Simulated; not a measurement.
# ZrTiO4: the cell at several levels of theory

Cell and atoms of ZrTiO4 built on the tetragonal host prototype are relaxed in turn with PBE, r2SCAN and PBEsol. This is a trial cell built on a prototype, not taken from a measured structure, and it needn't be the compound's ground state.

The runs shown are made with an electronic-structure code. PAW datasets, plane waves, zero pressure. Simulation only: spin-unpolarised, and no claim that this is the phase found in nature.

### 1 The system as given

Space group P-4m2 (No. 115), tetragonal; conventional cell a = 3.527 Å, c = 5.118 Å, 10.61 Å³ an atom. Around Ti lie 4 O at 2.03 Å; around Zr lie 4 O at 2.03 Å; around O lie 2 Zr at 2.03 Å; around O lie 2 Ti at 2.03 Å.

Structure file:

```cif
data_structure
_symmetry_space_group_name_H-M 'P 1'
_symmetry_Int_Tables_number 1
_cell_length_a 3.5265
_cell_length_b 3.5265
_cell_length_c 5.1183
_cell_angle_alpha 90.000
_cell_angle_beta 90.000
_cell_angle_gamma 90.000
_cell_volume 63.65
loop_
_atom_site_label
_atom_site_type_symbol
_atom_site_fract_x
_atom_site_fract_y
_atom_site_fract_z
_atom_site_occupancy
Ti1 Ti 0.00000 0.00000 0.00000 1
Zr1 Zr 0.50000 0.50000 0.50000 1
O1 O 0.50000 0.00000 0.30177 1
O2 O 0.50000 0.00000 0.80177 1
O3 O 0.00000 0.50000 0.69823 1
O4 O 0.00000 0.50000 0.19823 1
```

### 2 PBE: cell and atoms

input.yaml

```yaml
crystal:
  lattice:
    - [3.52652865, 0.0, 0.0]
    - [0.0, 3.52652865, 0.0]
    - [0.0, 0.0, 5.11827785]
  atoms:
    - { symbol: Ti, position: [0.0, 0.0, 0.0] }
    - { symbol: Zr, position: [0.5, 0.5, 0.5] }
    - { symbol: O, position: [0.5, 0.0, 0.30177491] }
    - { symbol: O, position: [0.5, 0.0, 0.80177491] }
    - { symbol: O, position: [0.0, 0.5, 0.69822509] }
    - { symbol: O, position: [0.0, 0.5, 0.19822509] }
kpoints:
  mp_grid: { grid: [6, 6, 4] }
hamiltonian:
  xc: pbe
scf:
  occupations: { method: fermi_dirac, width: 0.02 }
relax:
  f_tol: 0.005
  cell: {}
```

On the command line:

```bash
> dft run input.yaml --threads 4 --pin off --max-ram 6451MiB --backend cpu --events-out ev --progress --plain --runs-dir out
```

The program printed:

```text
Warning: RAYON_NUM_THREADS=4 ignored (pool sized by the plan → 4); use --threads N
Engine: dft, aarch64-unknown-linux-gnu
Pseudopotentials: kind: paw
Pseudopotential: Ti, paw, valence charge 12, recommended cutoff 420 eV (normal), Ti.paw
Pseudopotential: Zr, paw, valence charge 12, recommended cutoff 420 eV (normal), Zr.paw
Pseudopotential: O, paw, valence charge 6, recommended cutoff 420 eV (normal), O.paw
Functional definition: PBE
  parameter kappa = 0.804
  parameter beta = 0.06672455060314922
  exchange = pbe_x(kappa = kappa, mu = beta*pi^2/3)
  correlation = pbe_c(beta = beta)
Crystal: 6 atoms, lattice volume = 63.653 Å³
Basis set: ecut = 420 eV, 1253 PW (Γ), exchange–correlation on 48×48×72 points (8 copies of the dense FFT grid, shifted against one another)
Bands: 30, of which v1, the nominal top of the filled ones, is band 24 counted from 1 (23 counted from 0)
Symmetry: 8 space group operations
Space group: P-4m2 (ITA 115), of the structure as read, at distance tolerance 4.0e-5 Å
k-points: 30 of 144 (time reversal used)
Non-local potential: Ti, projectors of the file, l = 0: 3, l = 1: 2, l = 2: 3, l = 3: 1
Non-local potential: Zr, projectors of the file, l = 0: 3, l = 1: 2, l = 2: 2, l = 3: 2
Non-local potential: O, projectors of the file, l = 0: 2, l = 1: 2, l = 2: 1
PAW form: soft (Blöchl's): semilocal exchange-correlation on the pseudo side does not see the compensation charge
PAW one-centre angular grid: Ti, 590 points (default); XC on 64 Gauss nodes
PAW one-centre angular grid: Zr, 590 points (default); XC on 64 Gauss nodes
PAW one-centre angular grid: O, 110 points (default); XC on 64 Gauss nodes
Initial density: superposition of atomic densities (neutral atoms: chi_scale 0, normalization atom), corrected by the library's trained network
Initial wavefunctions: pseudopotential atomic-orbital guess
Functional: x = pbe(κ = 0.804, μ = 0.2195149727645171), c = pbe(β = 0.06672455060314922)
SCF iter   1: F=—  HF=-8961.690010 eV  |F-HF|=—  |Δ(HF+E_count)|=         —  Δρ=5.88e-3  dr2=2.88e-2  ethr=1.77e-3  ⟨swp⟩=5.8  Hψ=3683  notcnv=0
preconditioner: auto → Resta (q_TF=auto, 2.603 Å⁻¹)  ε∞=6.1  [insulator: Δε(μ)=1.994 eV  Ē_g=12.684 eV  σ=0.020 eV  W_gap=1.00  n_scr=20 (ndim 8)  ℏωp=28.7 eV  f_vac=0.020  D(μ)=0.00/eV (n_scr^D=0)  ε∞_Penn≈6.1]
SCF iter   2: F=—  HF=-8961.688793 eV  |F-HF|=—  |Δ(HF+E_count)|=   1.22e-3  Δρ=4.50e-3  dr2=1.07e-2  ethr=5.99e-5  ⟨swp⟩=2.2  Hψ=1439  notcnv=0  defer=36
SCF iter   3: F=—  HF=-8961.687496 eV  |F-HF|=—  |Δ(HF+E_count)|=   1.30e-3  Δρ=1.70e-3  dr2=1.40e-3  ethr=2.24e-5  ⟨swp⟩=2.4  Hψ=1451  notcnv=0  defer=37
SCF iter   4: F=—  HF=-8961.687724 eV  |F-HF|=—  |Δ(HF+E_count)|=   2.28e-4  Δρ=5.09e-4  dr2=1.90e-4  ethr=2.91e-6  ⟨swp⟩=2.0  Hψ=1339  notcnv=0  defer=37
SCF iter   5: F=—  HF=-8961.687750 eV  |F-HF|=—  |Δ(HF+E_count)|=   2.58e-5  Δρ=1.92e-4  dr2=3.33e-5  ethr=3.96e-7  ⟨swp⟩=2.0  Hψ=1213  notcnv=0  defer=37
SCF iter   6: F=—  HF=-8961.687551 eV  |F-HF|=—  |Δ(HF+E_count)|=   1.99e-4  Δρ=1.09e-4  dr2=8.89e-6  ethr=6.95e-8  ⟨swp⟩=2.0  Hψ=1247  notcnv=0  defer=37
SCF iter   7: F=—  HF=-8961.687552 eV  |F-HF|=—  |Δ(HF+E_count)|=   1.66e-6  Δρ=3.25e-5  dr2=5.67e-7  ethr=1.85e-8  ⟨swp⟩=2.0  Hψ=1229  notcnv=0  defer=37
SCF iter   8: F=-8961.687553 eV  HF=-8961.687553 eV  |F-HF|=2.50e-8  |Δ(HF+E_count)|=   7.45e-7  Δρ=5.49e-6  dr2=1.44e-8  ethr=2.08e-10  ⟨swp⟩=4.5  Hψ=3179  notcnv=0
SCF 1 converged in 8 iterations: F = -8961.687553 eV  dr2 = 1.44e-8
relax step   1: F+E_penalty+E_count = -8961.68755310 eV  Δ(F+E_penalty+E_count) = +0.000e0 eV  max|allowed force component| = 1.620e0 eV/Å  Δτ_max = 0.0000 Å  P = +0.160 GPa  Ω = 63.653 Å³  (8 SCF iters, dr2 threshold 1.00e-7 eV, accepted)
Crystal: 6 atoms, lattice volume = 64.134 Å³
Initial density: handed on by an earlier stage of this run
Initial wavefunctions: those handed on with the density
iter 1 solved again at ethr=7.18e-5 eV; its pass at ethr=3.10e-3 eV (dr2=3.45e-2 eV) is discarded
SCF iter   1: F=—  HF=-8961.850955 eV  |F-HF|=—  |Δ(HF+E_count)|=         —  Δρ=6.48e-3  dr2=3.37e-2  ethr=7.18e-5  ⟨swp⟩=1.1  Hψ=4331  notcnv=0
preconditioner: auto → Resta (q_TF=auto, 2.600 Å⁻¹)  ε∞=5.9  [insulator: Δε(μ)=2.152 eV  Ē_g=12.896 eV  σ=0.020 eV  W_gap=1.00  n_scr=20 (ndim 8)  ℏωp=28.6 eV  f_vac=0.022  D(μ)=0.00/eV (n_scr^D=0)  ε∞_Penn≈5.9]
SCF iter   2: F=—  HF=-8961.847343 eV  |F-HF|=—  |Δ(HF+E_count)|=   3.61e-3  Δρ=3.64e-3  dr2=6.21e-3  ethr=7.02e-5  ⟨swp⟩=2.8  Hψ=1422  notcnv=0
SCF iter   3: F=—  HF=-8961.847015 eV  |F-HF|=—  |Δ(HF+E_count)|=   3.28e-4  Δρ=2.20e-3  dr2=3.15e-3  ethr=1.29e-5  ⟨swp⟩=2.1  Hψ=1462  notcnv=0
SCF iter   4: F=—  HF=-8961.846780 eV  |F-HF|=—  |Δ(HF+E_count)|=   2.35e-4  Δρ=6.76e-4  dr2=2.39e-4  ethr=6.57e-6  ⟨swp⟩=2.1  Hψ=1376  notcnv=0
SCF iter   5: F=—  HF=-8961.846770 eV  |F-HF|=—  |Δ(HF+E_count)|=   9.84e-6  Δρ=2.51e-4  dr2=3.34e-5  ethr=4.99e-7  ⟨swp⟩=2.1  Hψ=1245  notcnv=0
SCF iter   6: F=—  HF=-8961.846775 eV  |F-HF|=—  |Δ(HF+E_count)|=   5.31e-6  Δρ=9.33e-5  dr2=5.94e-6  ethr=6.96e-8  ⟨swp⟩=2.0  Hψ=1243  notcnv=0
SCF iter   7: F=-8961.846780 eV  HF=-8961.846779 eV  |F-HF|=5.67e-7  |Δ(HF+E_count)|=   3.95e-6  Δρ=2.85e-5  dr2=5.48e-7  ethr=1.25e-9  ⟨swp⟩=3.0  Hψ=3582  notcnv=0
SCF 2 converged in 7 iterations: F = -8961.846780 eV  dr2 = 5.48e-7
relax step   2: F+E_penalty+E_count = -8961.84677961 eV  Δ(F+E_penalty+E_count) = -1.592e-1 eV  max|allowed force component| = 6.129e-1 eV/Å  Δτ_max = 0.0901 Å  P = -2.437 GPa  Ω = 64.134 Å³  energy of the carried Pulay correction = -2.381e-3 eV  (7 SCF iters, dr2 threshold 6.00e-7 eV, accepted)
Crystal: 6 atoms, lattice volume = 64.015 Å³
Basis set: ecut = 420 eV, 1269 PW (Γ), exchange–correlation on 48×48×72 points (8 copies of the dense FFT grid, shifted against one another)
iter 1 solved again at ethr=6.83e-6 eV; its pass at ethr=3.10e-3 eV (dr2=3.28e-3 eV) is discarded
SCF iter   1: F=—  HF=-8961.881064 eV  |F-HF|=—  |Δ(HF+E_count)|=         —  Δρ=2.52e-3  dr2=3.32e-3  ethr=6.83e-6  ⟨swp⟩=1.9  Hψ=5086  notcnv=0
preconditioner: auto → Resta (q_TF=auto, 2.600 Å⁻¹)  ε∞=5.8  [insulator: Δε(μ)=2.281 eV  Ē_g=13.012 eV  σ=0.020 eV  W_gap=1.00  n_scr=20 (ndim 8)  ℏωp=28.6 eV  f_vac=0.019  D(μ)=0.00/eV (n_scr^D=0)  ε∞_Penn≈5.8]
SCF iter   2: F=—  HF=-8961.880538 eV  |F-HF|=—  |Δ(HF+E_count)|=   5.26e-4  Δρ=1.43e-3  dr2=1.03e-3  ethr=6.83e-6  ⟨swp⟩=1.4  Hψ=946  notcnv=0
SCF iter   3: F=—  HF=-8961.880451 eV  |F-HF|=—  |Δ(HF+E_count)|=   8.71e-5  Δρ=8.47e-4  dr2=4.50e-4  ethr=2.14e-6  ⟨swp⟩=2.0  Hψ=1437  notcnv=0
SCF iter   4: F=—  HF=-8961.880328 eV  |F-HF|=—  |Δ(HF+E_count)|=   1.24e-4  Δρ=2.22e-4  dr2=2.71e-5  ethr=9.38e-7  ⟨swp⟩=2.0  Hψ=1402  notcnv=0
SCF iter   5: F=—  HF=-8961.880329 eV  |F-HF|=—  |Δ(HF+E_count)|=   9.79e-7  Δρ=1.18e-4  dr2=7.00e-6  ethr=5.65e-8  ⟨swp⟩=2.0  Hψ=1242  notcnv=0
SCF iter   6: F=-8961.880329 eV  HF=-8961.880329 eV  |F-HF|=2.45e-7  |Δ(HF+E_count)|=   7.93e-8  Δρ=2.81e-5  dr2=3.97e-7  ethr=1.25e-9  ⟨swp⟩=3.1  Hψ=3341  notcnv=0
SCF 3 converged in 6 iterations: F = -8961.880329 eV  dr2 = 3.97e-7
relax step   3: F+E_penalty+E_count = -8961.88032911 eV  Δ(F+E_penalty+E_count) = -3.355e-2 eV  max|allowed force component| = 4.304e-1 eV/Å  Δτ_max = 0.0193 Å  P = -0.928 GPa  Ω = 64.015 Å³  energy of the carried Pulay correction = -1.796e-3 eV  (6 SCF iters, dr2 threshold 6.00e-7 eV, accepted)
[... from here on, the SCF cycles and remarks between the steps are left out ...]
relax step   4: F+E_penalty+E_count = -8961.91827827 eV  Δ(F+E_penalty+E_count) = -3.795e-2 eV  max|allowed force component| = 1.517e-1 eV/Å  Δτ_max = 0.0546 Å  P = +1.465 GPa  Ω = 64.246 Å³  energy of the carried Pulay correction = -2.933e-3 eV  (7 SCF iters, dr2 threshold 6.00e-7 eV, accepted)
relax step   5: F+E_penalty+E_count = -8961.92043389 eV  Δ(F+E_penalty+E_count) = -2.156e-3 eV  max|allowed force component| = 6.675e-2 eV/Å  Δτ_max = 0.0234 Å  P = -0.083 GPa  Ω = 65.084 Å³  energy of the carried Pulay correction = -7.038e-3 eV  (7 SCF iters, dr2 threshold 6.00e-7 eV, accepted)
relax step   6: F+E_penalty+E_count = -8961.92137153 eV  Δ(F+E_penalty+E_count) = -9.376e-4 eV  max|allowed force component| = 9.127e-3 eV/Å  Δτ_max = 0.0029 Å  P = +0.127 GPa  Ω = 64.995 Å³  energy of the carried Pulay correction = -6.602e-3 eV  (5 SCF iters, dr2 threshold 6.00e-7 eV, accepted)
relax step   7: F+E_penalty+E_count = -8961.92128060 eV  Δ(F+E_penalty+E_count) = +9.093e-5 eV  max|allowed force component| = 1.652e-3 eV/Å  Δτ_max = 0.0011 Å  P = -0.022 GPa  Ω = 65.018 Å³  energy of the carried Pulay correction = -6.717e-3 eV  (4 SCF iters, dr2 threshold 6.09e-8 eV, accepted)
relax step   8: F+E_penalty+E_count = -8961.93088104 eV  Δ(F+E_penalty+E_count) = -9.600e-3 eV  max|allowed force component| = 1.920e-3 eV/Å  Δτ_max = 0.0000 Å  P = +0.231 GPa  Ω = 65.018 Å³  stress off target by 5.29e-1 GPa  SCF on the basis re-selected at this cell (its energy is not comparable with the rows above)  (7 SCF iters)
relax step   9: F+E_penalty+E_count = -8961.93044584 eV  Δ(F+E_penalty+E_count) = +4.352e-4 eV  max|allowed force component| = 4.991e-3 eV/Å  Δτ_max = 0.0035 Å  P = +0.005 GPa  Ω = 65.164 Å³  energy of the carried Pulay correction = -7.253e-4 eV  (5 SCF iters, dr2 threshold 6.00e-7 eV, accepted)
relax step  10: F+E_penalty+E_count = -8961.93140298 eV  Δ(F+E_penalty+E_count) = -9.571e-4 eV  max|allowed force component| = 5.212e-3 eV/Å  Δτ_max = 0.0000 Å  P = +0.026 GPa  Ω = 65.164 Å³  stress off target by 2.99e-2 GPa  SCF on the basis re-selected at this cell (its energy is not comparable with the rows above)  (7 SCF iters)
relax step  11: F+E_penalty+E_count = -8961.93140350 eV  Δ(F+E_penalty+E_count) = -5.203e-7 eV  max|allowed force component| = 3.634e-3 eV/Å  Δτ_max = 0.0008 Å  P = +0.071 GPa  Ω = 65.164 Å³  (6 SCF iters, dr2 threshold 1.70e-9 eV, accepted)
relax step  12: F+E_penalty+E_count = -8961.93129309 eV  Δ(F+E_penalty+E_count) = +1.104e-4 eV  max|allowed force component| = 1.031e-4 eV/Å  Δτ_max = 0.0001 Å  P = +0.001 GPa  Ω = 65.188 Å³  energy of the carried Pulay correction = -1.166e-4 eV  (5 SCF iters, dr2 threshold 2.31e-8 eV, accepted)
iter 1 solved again at ethr=2.38e-8 eV; its pass at ethr=3.10e-3 eV (dr2=1.14e-5 eV) is discarded
SCF iter   1: F=—  HF=-8961.931480 eV  |F-HF|=—  |Δ(HF+E_count)|=         —  Δρ=2.68e-5  dr2=2.49e-8  ethr=2.38e-8  ⟨swp⟩=3.1  Hψ=6376  notcnv=0
preconditioner: auto → Resta (q_TF=auto, 2.593 Å⁻¹)  ε∞=5.7  [insulator: Δε(μ)=2.406 eV  Ē_g=13.053 eV  σ=0.020 eV  W_gap=1.00  n_scr=20 (ndim 8)  ℏωp=28.4 eV  f_vac=0.016  D(μ)=0.00/eV (n_scr^D=0)  ε∞_Penn≈5.7]
SCF iter   2: F=—  HF=-8961.931371 eV  |F-HF|=—  |Δ(HF+E_count)|=   1.09e-4  Δρ=1.37e-5  dr2=1.10e-8  ethr=5.18e-11  ⟨swp⟩=2.4  Hψ=1651  notcnv=0
SCF iter   3: F=—  HF=-8961.931372 eV  |F-HF|=—  |Δ(HF+E_count)|=   8.93e-7  Δρ=7.17e-6  dr2=2.51e-9  ethr=2.29e-11  ⟨swp⟩=2.0  Hψ=1256  notcnv=0
SCF iter   4: F=—  HF=-8961.931372 eV  |F-HF|=—  |Δ(HF+E_count)|=   2.84e-7  Δρ=3.11e-6  dr2=1.17e-9  ethr=5.22e-12  ⟨swp⟩=2.1  Hψ=1233  notcnv=0
SCF iter   5: F=—  HF=-8961.931372 eV  |F-HF|=—  |Δ(HF+E_count)|=   5.86e-8  Δρ=9.46e-7  dr2=4.64e-10  ethr=2.43e-12  ⟨swp⟩=2.0  Hψ=1271  notcnv=0
SCF iter   6: F=—  HF=-8961.931372 eV  |F-HF|=—  |Δ(HF+E_count)|=  8.55e-10  Δρ=5.33e-7  dr2=8.13e-11  ethr=1.00e-12  ⟨swp⟩=2.5  Hψ=1205  notcnv=0
SCF iter   7: F=-8961.931372 eV  HF=-8961.931372 eV  |F-HF|=1.46e-11  |Δ(HF+E_count)|=  6.00e-10  Δρ=6.85e-8  dr2=1.89e-12  ethr=1.00e-12  ⟨swp⟩=4.0  Hψ=2804  notcnv=0
SCF 13 converged in 7 iterations: F = -8961.931372 eV  dr2 = 1.89e-12
relax step  13: F+E_penalty+E_count = -8961.93137246 eV  Δ(F+E_penalty+E_count) = -7.937e-5 eV  max|allowed force component| = 1.111e-4 eV/Å  Δτ_max = 0.0000 Å  P = +0.002 GPa  Ω = 65.188 Å³  stress off target by 4.35e-3 GPa  SCF on the basis re-selected at this cell (its energy is not comparable with the rows above)  (7 SCF iters)
basis re-selected at this cell: Δ(F+E_penalty+E_count) = -7.937e-5 eV, ΔP = +0.001 GPa vs the last step (what re-selecting the basis moved, of the pressure what is left beyond the Pulay correction that the steps carried, after the strain that the cell walked since its last selection, with what the two solves' SCF thresholds leave and, on support functions, any second-order correction that the steps lacked; it is no measure of the basis error at this ecutwfc). This SCF's stress stands 4.35e-3 GPa from its target on what of the cell is left free (relax.cell.stress_tol is 5.00e-2 GPa) and its largest allowed force component is 1.11e-4 eV/Å (relax.f_tol is 5.00e-3 eV/Å): within both
SCF converged after 7 iterations
Free energy (F): -8961.931372 eV
Harris-Foulkes:  -8961.931372 eV  (|F-HF|=1.46e-11)
Internal energy: -8961.931372 eV  (E = F + TS)
E sigma→0 (E₀):  -8961.931372 eV
Fermi energy:    11.304043 eV
--- Per-component energies (eV) ---
  E_band       = -260.145575
  E_kinetic    = 1308.851123
  E_local      = -2641.149698  (includes V_loc(G=0)·N_el)
  E_nonlocal   = 270.725917
  E_hartree    = 941.474924
  E_xc         = -557.658218
  E_vxc        = -693.922908  (∫ρ·V_xc dr)
  E_paw        = -4629.638830  (= ΣΔE_a)
  E_vpaw       = -387.609964  (= ΣTr[D̂ρ^β])
  E_aug_tail   = 0.010065  (compensation charges beyond the density's cutoff)
  E_ewald      = -3654.546657
  E_smearing   = -0.000000  (= −TS)
  E_closure    = -0.000000  (closes the sum)
  Σ components = -8961.931372   (vs F -8961.931372, Δ=0.00e0)
--- Forces (eV/Å), atoms counted from 1 ---
  atom   1  Ti     0.00000000    -0.00000000     0.00000000
  atom   2  Zr     0.00000000    -0.00000000     0.00000000
  atom   3  O     -0.00000000     0.00000000     0.00011109
  atom   4  O      0.00000000    -0.00000000    -0.00000609
  atom   5  O     -0.00000000     0.00000000    -0.00011109
  atom   6  O      0.00000000    -0.00000000     0.00000609
  max |Σ_I F_I| component: 2.43e-16 eV/Å
--- Stress (GPa, compression-positive) ---
        0.001400       0.000000      -0.000000
        0.000000       0.001400      -0.000000
       -0.000000      -0.000000       0.004349
  P = ⅓ Tr σ = 0.0024 GPa (0.024 kbar)
--- Relaxed structure (10 steps of the walk, 10 accepted, 3 SCFs on fresh bases) ---
  F+E_penalty+E_count = -8961.93137246 eV   max|allowed force component| = 1.111e-4 eV/Å   (the final SCF, on the basis selected at the relaxed cell)
  cell:  # Å, volume = 65.1881 Å³
    - [3.512775466072708, -2.5515628134272826e-34, -1.7010418756181884e-33]
    - [-2.5515628134272826e-34, 3.512775466072708, 0.0]
    - [-2.468831482171293e-33, 0.0, 5.282843282310458]
  atoms:
    - { symbol: Ti, position: [6.314585018890294e-35, -1.0994156851380826e-86, -2.1535997868767443e-19] }
    - { symbol: Zr, position: [0.5, 0.5, 0.5] }
    - { symbol: O, position: [0.5, 1.5941369029732242e-68, 0.3122688661717883] }
    - { symbol: O, position: [0.5, 4.266737552015962e-68, 0.8357935225861809] }
    - { symbol: O, position: [-1.0598262964137493e-33, 0.5, 0.6877311338282117] }
    - { symbol: O, position: [2.5770333455471197e-34, 0.5, 0.16420647741381922] }
```

Run time: 16 s. Hardware: 4 threads of Arm Neoverse V1, shared host; peak memory 0.38 GiB.

The steps:

```
step  energy change (meV/atom)  largest force (eV/Å)  pressure (GPa)  volume (Å³/atom)
   1                       0.0                1.6198            0.16            10.609
   2                     -26.5                0.6129           -2.44            10.689
   3                     -32.1                0.4304           -0.93            10.669
   4                     -38.5                0.1517            1.47            10.708
   5                     -38.8                0.0667           -0.08            10.847
   6                     -39.0                0.0091            0.13            10.832
   7                     -39.0                0.0017           -0.02            10.836
   8                     -40.6                0.0019            0.23            10.836
   9                     -40.5                0.0050            0.01            10.861
  10                     -40.6                0.0052            0.03            10.861
  11                     -40.6                0.0036            0.07            10.861
  12                     -40.6                0.0001            0.00            10.865
  13                     -40.6                0.0001            0.00            10.865
```


The table lists every geometry solved, with passes on a fresh basis, whose energies don't compare exactly with the rows above.

```
                       before   after   change
                a (Å)   3.527   3.513  -0.39 %
                c (Å)   5.118   5.283  +3.22 %
     volume (Å³/atom)  10.609  10.865  +2.41 %
shortest distance (Å)   2.034   1.959  -3.71 %
          space group   P-4m2   P-4m2     same
```

(Continued in part 2 of 3.)
